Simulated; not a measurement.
# LiAl2: what a guessed cell relaxes into, part 2 of 2

The task: take a trial cell of LiAl2 to zero force and stress.

DFT PBE, scalar-relativistic, plane waves, PAW. Earlier steps stand in the parts before.

### Step 5. Final relaxation

The end of the coarse run is made exact in the group found at a tolerance of 0.06 Å and reduced to its primitive cell.

Contents of input.yaml:

```yaml
crystal:
  lattice:
    - [3.4527883419, 0.0, 0.0]
    - [0.0, 3.4527883419, 0.0]
    - [0.0, 0.0, 4.8709100649]
  atoms:
    - { symbol: Li, position: [0.0, 0.0, 0.0] }
    - { symbol: Al, position: [0.5, 0.5, 0.0] }
    - { symbol: Al, position: [0.0, 0.0, 0.5] }
basis:
  ecutwfc: 420
kpoints:
  mp_grid: { grid: [14, 14, 10] }
hamiltonian:
  xc: pbe
scf:
  occupations: { method: gaussian, width: 0.1 }
output:
  forces: true
  stress: true
  eigenvalues: true
  write_density: true
  write_potential: true
  elf: true
  volumetric_format: npy
relax:
  adjacent_minimum: "off"
  f_tol: 0.01
  max_steps: 80
  cell: { stress_tol: 0.05 }
```

Command:

```
$ dft run input.yaml --threads 1 --pin off --max-ram 2048MiB --backend cpu --events-out ev --progress --plain --runs-dir out
```

The program printed:

```text
Warning: RAYON_NUM_THREADS=1 ignored (pool sized by the plan → 1); use --threads N
Engine: dft, x86_64-unknown-linux-gnu
Pseudopotentials: kind: paw
Pseudopotential: Li, paw, valence charge 3, recommended cutoff 420 eV (normal), Li.paw
Pseudopotential: Al, paw, valence charge 3, recommended cutoff 420 eV (normal), Al.paw
Functional definition: PBE
  parameter kappa = 0.804
  parameter beta = 0.06672455060314922
  exchange = pbe_x(kappa = kappa, mu = beta*pi^2/3)
  correlation = pbe_c(beta = beta)
Crystal: 3 atoms, lattice volume = 58.070 Å³
Basis set: ecut = 420 eV, 1125 PW (Γ), exchange–correlation on 48×48×72 points (8 copies of the dense FFT grid, shifted against one another)
Bands: 9, of which v1, the nominal top of the filled ones, is band 5 counted from 1 (4 counted from 0)
Symmetry: 16 space group operations
Space group: P4/mmm (ITA 123), of the structure as read, at distance tolerance 3.9e-5 Å
k-points: 216 of 1960
Non-local potential: Li, projectors of the file, l = 0: 3, l = 1: 2, l = 2: 1
Non-local potential: Al, projectors of the file, l = 0: 2, l = 1: 2, l = 2: 1
PAW form: soft (Blöchl's): semilocal exchange-correlation on the pseudo side does not see the compensation charge
PAW one-centre angular grid: Li, 110 points (default); XC on 64 Gauss nodes
PAW one-centre angular grid: Al, 110 points (default); XC on 64 Gauss nodes
Initial density: superposition of atomic densities (neutral atoms: chi_scale 0, normalization atom), corrected by the library's trained network
Initial wavefunctions: pseudopotential atomic-orbital guess
Functional: x = pbe(κ = 0.804, μ = 0.2195149727645171), c = pbe(β = 0.06672455060314922)
SCF iter   1: F=—  HF=-1278.033736 eV  |F-HF|=—  |Δ(HF+E_count)|=         —  Δρ=1.19e-3  dr2=1.58e-3  ethr=1.77e-3  ⟨swp⟩=5.0  Hψ=14267  notcnv=0
preconditioner: auto → none  [metal: Δε(μ)=0.018 eV  Ē_g=6.451 eV  σ=0.100 eV  W_gap=0.10  n_scr=6 (ndim 8)  ℏωp=12.9 eV  f_vac=0.000  D(μ)=1.68/eV (n_scr^D=14)  sad-step TF]
SCF iter   2: F=—  HF=-1278.033663 eV  |F-HF|=—  |Δ(HF+E_count)|=   7.28e-5  Δρ=7.13e-4  dr2=4.60e-4  ethr=1.75e-5  ⟨swp⟩=1.0  Hψ=3688  notcnv=0
SCF iter   3: F=—  HF=-1278.033716 eV  |F-HF|=—  |Δ(HF+E_count)|=   5.29e-5  Δρ=1.77e-4  dr2=8.43e-5  ethr=5.11e-6  ⟨swp⟩=1.0  Hψ=1877  notcnv=0
SCF iter   4: F=—  HF=-1278.033784 eV  |F-HF|=—  |Δ(HF+E_count)|=   6.78e-5  Δρ=3.12e-5  dr2=7.43e-7  ethr=9.36e-7  ⟨swp⟩=2.1  Hψ=2372  notcnv=0
SCF iter   5: F=—  HF=-1278.033783 eV  |F-HF|=—  |Δ(HF+E_count)|=   1.99e-8  Δρ=1.26e-5  dr2=2.24e-7  ethr=8.25e-9  ⟨swp⟩=2.2  Hψ=2710  notcnv=0
SCF iter   6: F=-1278.033783 eV  HF=-1278.033783 eV  |F-HF|=1.30e-8  |Δ(HF+E_count)|=   6.60e-8  Δρ=4.03e-6  dr2=2.29e-8  ethr=1.11e-9  ⟨swp⟩=7.9  Hψ=10193  notcnv=0
SCF 1 converged in 6 iterations: F = -1278.033783 eV  dr2 = 2.29e-8
relax step   1: F+E_penalty+E_count = -1278.03378340 eV  Δ(F+E_penalty+E_count) = +0.000e0 eV  max|allowed force component| = 5.321e-31 eV/Å  Δτ_max = 0.0000 Å  P = +0.306 GPa  Ω = 58.070 Å³  (6 SCF iters, dr2 threshold 1.00e-7 eV, accepted)
Crystal: 3 atoms, lattice volume = 58.458 Å³
Initial density: handed on by an earlier stage of this run
Initial wavefunctions: those handed on with the density
iter 1 solved again at ethr=1.51e-6 eV; its pass at ethr=3.10e-3 eV (dr2=1.36e-4 eV) is discarded
SCF iter   1: F=—  HF=-1278.035088 eV  |F-HF|=—  |Δ(HF+E_count)|=         —  Δρ=3.31e-4  dr2=1.45e-4  ethr=1.51e-6  ⟨swp⟩=2.1  Hψ=14975  notcnv=0
preconditioner: auto → none  [metal: Δε(μ)=0.002 eV  Ē_g=6.427 eV  σ=0.100 eV  W_gap=0.01  n_scr=6 (ndim 8)  ℏωp=12.8 eV  f_vac=0.000  D(μ)=1.61/eV (n_scr^D=14)]
SCF iter   2: F=—  HF=-1278.035141 eV  |F-HF|=—  |Δ(HF+E_count)|=   5.29e-5  Δρ=1.36e-4  dr2=2.20e-5  ethr=1.51e-6  ⟨swp⟩=2.2  Hψ=2580  notcnv=0
SCF iter   3: F=—  HF=-1278.035136 eV  |F-HF|=—  |Δ(HF+E_count)|=   4.88e-6  Δρ=5.81e-5  dr2=5.95e-6  ethr=2.45e-7  ⟨swp⟩=2.2  Hψ=2487  notcnv=0
SCF iter   4: F=-1278.035134 eV  HF=-1278.035134 eV  |F-HF|=6.22e-8  |Δ(HF+E_count)|=   1.62e-6  Δρ=1.45e-5  dr2=1.58e-7  ethr=3.33e-9  ⟨swp⟩=6.3  Hψ=10462  notcnv=0
SCF 2 converged in 4 iterations: F = -1278.035134 eV  dr2 = 1.58e-7
relax step   2: F+E_penalty+E_count = -1278.03513431 eV  Δ(F+E_penalty+E_count) = -1.351e-3 eV  max|allowed force component| = 1.685e-31 eV/Å  Δτ_max = 0.0000 Å  P = +0.111 GPa  Ω = 58.458 Å³  energy of the carried Pulay correction = -7.642e-5 eV  (4 SCF iters, dr2 threshold 3.00e-7 eV, accepted)
Crystal: 3 atoms, lattice volume = 58.684 Å³
Basis set: ecut = 420 eV, 1133 PW (Γ), exchange–correlation on 48×48×72 points (8 copies of the dense FFT grid, shifted against one another)
iter 1 solved again at ethr=1.49e-6 eV; its pass at ethr=3.10e-3 eV (dr2=1.34e-4 eV) is discarded
SCF iter   1: F=—  HF=-1278.035506 eV  |F-HF|=—  |Δ(HF+E_count)|=         —  Δρ=4.01e-4  dr2=1.47e-4  ethr=1.49e-6  ⟨swp⟩=2.1  Hψ=15062  notcnv=0
preconditioner: auto → none  [metal: Δε(μ)=0.024 eV  Ē_g=6.411 eV  σ=0.100 eV  W_gap=0.14  n_scr=6 (ndim 8)  ℏωp=12.8 eV  f_vac=0.000  D(μ)=1.49/eV (n_scr^D=6)]
SCF iter   2: F=—  HF=-1278.035569 eV  |F-HF|=—  |Δ(HF+E_count)|=   6.31e-5  Δρ=1.56e-4  dr2=1.89e-5  ethr=1.49e-6  ⟨swp⟩=1.1  Hψ=1977  notcnv=0
SCF iter   3: F=—  HF=-1278.035564 eV  |F-HF|=—  |Δ(HF+E_count)|=   4.68e-6  Δρ=2.04e-5  dr2=3.29e-7  ethr=2.10e-7  ⟨swp⟩=1.0  Hψ=1952  notcnv=0
SCF iter   4: F=-1278.035564 eV  HF=-1278.035564 eV  |F-HF|=1.41e-7  |Δ(HF+E_count)|=   2.57e-8  Δρ=8.33e-6  dr2=1.75e-7  ethr=3.33e-9  ⟨swp⟩=8.2  Hψ=10426  notcnv=0
SCF 3 converged in 4 iterations: F = -1278.035564 eV  dr2 = 1.75e-7
relax step   3: F+E_penalty+E_count = -1278.03556405 eV  Δ(F+E_penalty+E_count) = -4.297e-4 eV  max|allowed force component| = 2.630e-31 eV/Å  Δτ_max = 0.0000 Å  P = -0.014 GPa  Ω = 58.684 Å³  energy of the carried Pulay correction = -1.216e-4 eV  (4 SCF iters, dr2 threshold 3.00e-7 eV, accepted)
Crystal: 3 atoms, lattice volume = 58.663 Å³
iter 1 solved again at ethr=3.99e-8 eV; its pass at ethr=3.10e-3 eV (dr2=3.59e-6 eV) is discarded
SCF iter   1: F=—  HF=-1278.035488 eV  |F-HF|=—  |Δ(HF+E_count)|=         —  Δρ=6.45e-5  dr2=3.96e-6  ethr=3.99e-8  ⟨swp⟩=2.1  Hψ=14956  notcnv=0
preconditioner: auto → none  [metal: Δε(μ)=0.025 eV  Ē_g=6.412 eV  σ=0.100 eV  W_gap=0.14  n_scr=6 (ndim 8)  ℏωp=12.8 eV  f_vac=0.000  D(μ)=1.51/eV (n_scr^D=6)]
SCF iter   2: F=—  HF=-1278.035587 eV  |F-HF|=—  |Δ(HF+E_count)|=   9.88e-5  Δρ=2.50e-5  dr2=6.31e-7  ethr=3.99e-8  ⟨swp⟩=2.0  Hψ=2653  notcnv=0
SCF iter   3: F=—  HF=-1278.035586 eV  |F-HF|=—  |Δ(HF+E_count)|=   8.37e-8  Δρ=1.16e-5  dr2=2.81e-7  ethr=7.01e-9  ⟨swp⟩=2.1  Hψ=2434  notcnv=0
SCF iter   4: F=-1278.035586 eV  HF=-1278.035586 eV  |F-HF|=1.70e-9  |Δ(HF+E_count)|=   7.08e-8  Δρ=1.92e-6  dr2=3.59e-9  ethr=1.93e-10  ⟨swp⟩=5.3  Hψ=9029  notcnv=0
SCF 4 converged in 4 iterations: F = -1278.035586 eV  dr2 = 3.59e-9
relax step   4: F+E_penalty+E_count = -1278.03558638 eV  Δ(F+E_penalty+E_count) = -2.233e-5 eV  max|allowed force component| = 7.724e-31 eV/Å  Δτ_max = 0.0000 Å  P = -0.001 GPa  Ω = 58.663 Å³  energy of the carried Pulay correction = -1.174e-4 eV  (4 SCF iters, dr2 threshold 1.74e-8 eV, accepted)
Initial wavefunctions: pseudopotential atomic-orbital guess (no wavefunctions were taken with the density)
iter 1 solved again at ethr=1.23e-7 eV; its pass at ethr=3.10e-3 eV (dr2=1.11e-5 eV) is discarded
SCF iter   1: F=—  HF=-1278.035617 eV  |F-HF|=—  |Δ(HF+E_count)|=         —  Δρ=2.93e-5  dr2=2.49e-8  ethr=1.23e-7  ⟨swp⟩=2.6  Hψ=19433  notcnv=0
SCF iter   2: F=—  HF=-1278.035720 eV  |F-HF|=—  |Δ(HF+E_count)|=   1.02e-4  Δρ=1.48e-5  dr2=1.97e-8  ethr=2.77e-10  ⟨swp⟩=2.0  Hψ=2953  notcnv=0
SCF iter   3: F=—  HF=-1278.035720 eV  |F-HF|=—  |Δ(HF+E_count)|=   3.88e-7  Δρ=1.01e-5  dr2=1.97e-9  ethr=2.19e-10  ⟨swp⟩=1.8  Hψ=2374  notcnv=0
SCF iter   4: F=—  HF=-1278.035720 eV  |F-HF|=—  |Δ(HF+E_count)|=   3.45e-7  Δρ=1.61e-6  dr2=6.64e-10  ethr=2.19e-11  ⟨swp⟩=2.0  Hψ=2674  notcnv=0
SCF iter   5: F=—  HF=-1278.035720 eV  |F-HF|=—  |Δ(HF+E_count)|=   7.79e-9  Δρ=2.74e-7  dr2=6.23e-11  ethr=7.37e-12  ⟨swp⟩=1.3  Hψ=2201  notcnv=0
SCF iter   6: F=-1278.035720 eV  HF=-1278.035720 eV  |F-HF|=0.00e0  |Δ(HF+E_count)|=  1.05e-10  Δρ=1.51e-8  dr2=1.50e-13  ethr=1.00e-12  ⟨swp⟩=4.9  Hψ=6331  notcnv=0
SCF 5 converged in 6 iterations: F = -1278.035720 eV  dr2 = 1.50e-13
relax step   5: F+E_penalty+E_count = -1278.03572026 eV  Δ(F+E_penalty+E_count) = -1.339e-4 eV  max|allowed force component| = 8.505e-31 eV/Å  Δτ_max = 0.0000 Å  P = +0.002 GPa  Ω = 58.663 Å³  stress off target by 4.86e-3 GPa  SCF on the basis re-selected at this cell (its energy is not comparable with the rows above)  (6 SCF iters)
basis re-selected at this cell: Δ(F+E_penalty+E_count) = -1.339e-4 eV, ΔP = +0.003 GPa vs the last step (what re-selecting the basis moved, of the pressure what is left beyond the Pulay correction that the steps carried, after the strain that the cell walked since its last selection, with what the two solves' SCF thresholds leave and, on support functions, any second-order correction that the steps lacked; it is no measure of the basis error at this ecutwfc). This SCF's stress stands 4.86e-3 GPa from its target on what of the cell is left free (relax.cell.stress_tol is 5.00e-2 GPa) and its largest allowed force component is 8.50e-31 eV/Å (relax.f_tol is 1.00e-2 eV/Å): within both
SCF converged after 6 iterations
Free energy (F): -1278.035720 eV
Harris-Foulkes:  -1278.035720 eV  (|F-HF|=0.00e0)
Internal energy: -1278.028158 eV  (E = F + TS)
E sigma→0 (E₀):  -1278.031939 eV
Entropy (-TS):   -0.007563 eV (-2.521 meV/atom)
Fermi energy:    4.292782 eV
--- Per-component energies (eV) ---
  E_band       = -76.167936
  E_kinetic    = 61.711602
  E_local      = -142.461796  (includes V_loc(G=0)·N_el)
  E_nonlocal   = -10.848708
  E_hartree    = 51.281024
  E_xc         = -86.930124
  E_vxc        = -67.351193  (∫ρ·V_xc dr)
  E_paw        = -955.430451  (= ΣΔE_a)
  E_vpaw       = -19.779900  (= ΣTr[D̂ρ^β])
  E_aug_tail   = 0.000011  (compensation charges beyond the density's cutoff)
  E_ewald      = -195.349716
  E_smearing   = -0.007563  (= −TS)
  E_closure    = 0.000000  (closes the sum)
  Σ components = -1278.035720   (vs F -1278.035720, Δ=0.00e0)
--- Forces (eV/Å), atoms counted from 1 ---
  atom   1  Li     0.00000000    -0.00000000     0.00000000
  atom   2  Al     0.00000000     0.00000000    -0.00000000
  atom   3  Al     0.00000000     0.00000000     0.00000000
  max |Σ_I F_I| component: 1.65e-30 eV/Å
--- Stress (GPa, compression-positive) ---
        0.000331       0.000000       0.000000
        0.000000       0.000331       0.000000
        0.000000       0.000000       0.004864
  P = ⅓ Tr σ = 0.0018 GPa (0.018 kbar)
--- Band table (eV; the first three rows and the last of 216) ---
  k-point 0: bands = ["-41.5525", "-3.7373", "1.6087", "1.9127", "6.5785", "6.5785", "8.6614", "10.2559", "11.5290"]
  k-point 1: bands = ["-41.5524", "-3.6821", "0.7132", "2.9098", "6.6239", "6.6239", "8.7166", "10.2437", "11.1728"]
  k-point 2: bands = ["-41.5524", "-3.5165", "-0.2134", "4.1390", "6.7551", "6.7551", "8.8796", "10.2108", "10.4388"]
  k-point 215: bands = ["-41.5483", "2.1351", "2.4053", "2.4053", "2.5485", "3.9783", "3.9783", "5.2357", "5.2995"]
--- Relaxed structure (4 steps of the walk, 4 accepted, 1 SCFs on fresh bases) ---
  F+E_penalty+E_count = -1278.03572026 eV   max|allowed force component| = 8.505e-31 eV/Å   (the final SCF, on the basis selected at the relaxed cell)
  cell:  # Å, volume = 58.6633 Å³
    - [3.4497143754494632, 3.2197961216651735e-35, 0.0]
    - [3.2197961216651735e-35, 3.4497143754494632, 0.0]
    - [0.0, 0.0, 4.929472588858826]
  atoms:
    - { symbol: Li, position: [5.356379430648854e-37, -6.355026443142708e-38, 0.0] }
    - { symbol: Al, position: [0.49999999999999994, 0.49999999999999994, 0.0] }
    - { symbol: Al, position: [3.4498714977060414e-37, -9.078609204489583e-38, 0.5] }
```

Wall time 23 s (1 thread of Intel Xeon Platinum 8488C (Sapphire Rapids), shared host); peak memory 0.56 GiB.

Relaxation path:

```csv
step,energy from step 1 (eV/cell),largest force component (eV/Å),pressure (GPa),volume (Å³)
1,0.0000,0.0000,0.31,58.07
2,-0.0014,0.0000,0.11,58.46
3,-0.0018,0.0000,-0.01,58.68
4,-0.0018,0.0000,0.00,58.66
5,-0.0019,0.0000,0.00,58.66
```

Step 1 is the start. Step 5 repeats the geometry before it on a plane-wave basis chosen anew for that cell, so its energy need not be comparable with the rows above.

|  | before | after | change |
| --- | --- | --- | --- |
| a (Å) | 3.453 | 3.450 | -0.1 % |
| b (Å) | 3.453 | 3.450 | -0.1 % |
| c (Å) | 4.871 | 4.929 | +1.2 % |
| volume (Å³/atom) | 19.36 | 19.55 | +1.0 % |
| shortest distance (Å) | 2.435 | 2.439 | +0.2 % |
| space group (0.01 Å) | P4/mmm | P4/mmm | same |

Forces and stress were held to the start's 16 operations: a distortion of lower symmetry was not tested.

Density in a lattice plane of the grid's cell (edges 3.45 and 4.93 Å, at 1.000 of the third edge), which holds Li and Al.

Ten even steps from ' ' (0.07 e/Å³) to '@' (9.50 e/Å³):
```
**==..                      ..==
..                              
                                
                                
                                
                                
                                
                                
                                
                                
                                
                                
                                
                                
                                
                                
                                
..                              
**==..                      ..==
@@**::                      ::**
```
Columns run along the first of these edges and rows up along the second, over one cell in 16 and 20 even steps from the bottom left corner. Atoms in the plane (fractional): Li at (0.00, 0.00), Al at (0.00, 0.50).

ELF in the same plane.

Ten even steps from '0' (0.05) to '9' (0.93):
```
9830035666530038
4200134555431002
0001234444432100
3334443333344433
7776543333345677
8888754323457888
6788764323467887
0147765323567741
5214675333576412
9613675333576316
5214675333576412
0147765323567741
6788764323467887
8888754323457888
7776543333345677
3334443333344433
0001234444432100
4200134555431002
9830035666530038
9960025666520069
```
Columns run along the first of these edges and rows up along the second, over one cell in 16 and 20 even steps from the bottom left corner. Atoms in the plane (fractional): Li at (0.00, 0.00), Al at (0.00, 0.50).

Both are smooth fields of the valence electrons: close to the nuclei they are not physical.

Maxima of ELF outside the ion cores: 0.85 on the Al–Li line, 1.1 Å from Al; 0.81 beside Al, off the lines to its neighbours, 1.0 Å from Al.

### Step 6. Variant: dispersion d3bjatm, chi_scale 0.0

Changes to input.yaml since step 5:

```diff
@@ -15,12 +15,10 @@
   xc: pbe
+  dispersion: d3bjatm
 scf:
   occupations: { method: gaussian, width: 0.1 }
+  initial_density: { chi_scale: 0.0 }
 output:
   forces: true
+  eigenvalues: true
   stress: true
-  eigenvalues: true
-  write_density: true
-  write_potential: true
-  elf: true
-  volumetric_format: npy
 relax:
```

Command:

```
$ dft run input.yaml --threads 1 --pin off --max-ram 2048MiB --backend cpu --events-out ev --progress --plain --runs-dir out
```

The program printed (excerpt; [...] marks lines left out):

```text
Warning: RAYON_NUM_THREADS=1 ignored (pool sized by the plan → 1); use --threads N
[...]
[... 4 set-up lines as earlier in the session ...]
[...]
Crystal: 3 atoms, lattice volume = 58.070 Å³
Basis set: ecut = 420 eV, 1125 PW (Γ), exchange–correlation on 48×48×72 points (8 copies of the dense FFT grid, shifted against one another)
Bands: 9, of which v1, the nominal top of the filled ones, is band 5 counted from 1 (4 counted from 0)
[... 2 set-up lines as earlier in the session ...]
k-points: 216 of 1960
[...]
SCF iter   1: F=—  HF=-1279.230160 eV  |F-HF|=—  |Δ(HF+E_count)|=         —  Δρ=2.66e-2  dr2=1.44e0  ethr=3.10e-3  ⟨swp⟩=5.0  Hψ=14080  notcnv=0
[...]
  atom   3  Al    -0.00000000    -0.00000000     0.00000000
[...]
--- Stress (GPa, compression-positive) ---
       -0.014204       0.000000       0.000000
        0.000000      -0.014204       0.000000
        0.000000       0.000000      -0.006389
  P = ⅓ Tr σ = -0.0116 GPa (-0.116 kbar)
--- Band table (eV; the first three rows and the last of 216) ---
  k-point 0: bands = ["-41.0804", "-3.5442", "1.8987", "2.4785", "7.1661", "7.1661", "9.1432", "11.0433", "12.4491"]
[...]
--- Relaxed structure (4 steps of the walk, 4 accepted, 1 SCFs on fresh bases) ---
  F+E_penalty+E_count = -1278.74291872 eV   max|allowed force component| = 1.890e-31 eV/Å   (the final SCF, on the basis selected at the relaxed cell)
  cell:  # Å, volume = 55.0478 Å³
    - [3.3761235228856257, -3.64910227122053e-34, 0.0]
    - [-3.64910227122053e-34, 3.3761235228856257, 0.0]
    - [0.0, 0.0, 4.829513615815918]
  atoms:
    - { symbol: Li, position: [-1.7721445167163672e-35, -2.6146394508930002e-36, 0.0] }
    - { symbol: Al, position: [0.5, 0.5, 0.0] }
    - { symbol: Al, position: [-2.556536351984267e-35, -3.486185934524001e-36, 0.49999999999999994] }
```

Wall time 24 s (1 thread of Intel Xeon Platinum 8488C (Sapphire Rapids), shared host); peak memory 0.51 GiB.

| run | ending | energy change | pressure (GPa) | gap (eV) | force (eV/Å) | cycles | time |
| --- | --- | --- | --- | --- | --- | --- | --- |
| step 5 | converged | 0 | 0.0 | 0.00 | 0.00 | - | 23 s |
| variant | converged | -235.7 meV/atom (offset of the dispersion model) | 0.0 | 0.00 | 0.00 | - | 24 s |

Changing the dispersion term and start moves the energy by -235.7 meV/atom, and the final volume goes from 58.66 to 55.05 Å³. The dispersion term adds attraction between atoms.

### Step 7. Results

What follows sums up all 2 parts. Changes of volume or cell count from the first structure of part 1.

```
                              quantity                                                                      value
symmetry at the end (tolerance 0.05 Å)                                               space group P4/mmm (No. 123)
                     conventional cell  a = 3.450 Å, b = 3.450 Å, c = 4.929 Å, α = 90.00°, β = 90.00°, γ = 90.00°
                                volume                                                              19.55 Å³/atom
              energy over the elements                                                              +0.55 eV/atom
                       gap on the mesh                                                               none (metal)
```

**Reading.** The space group P4/mmm (No. 123) is kept, and the volume per atom shrinks by 23.2 % from the first guess. With a positive formation energy it can't be a ground state. No finished test with a distortion of lower symmetry is shown, so the end may be a saddle point.
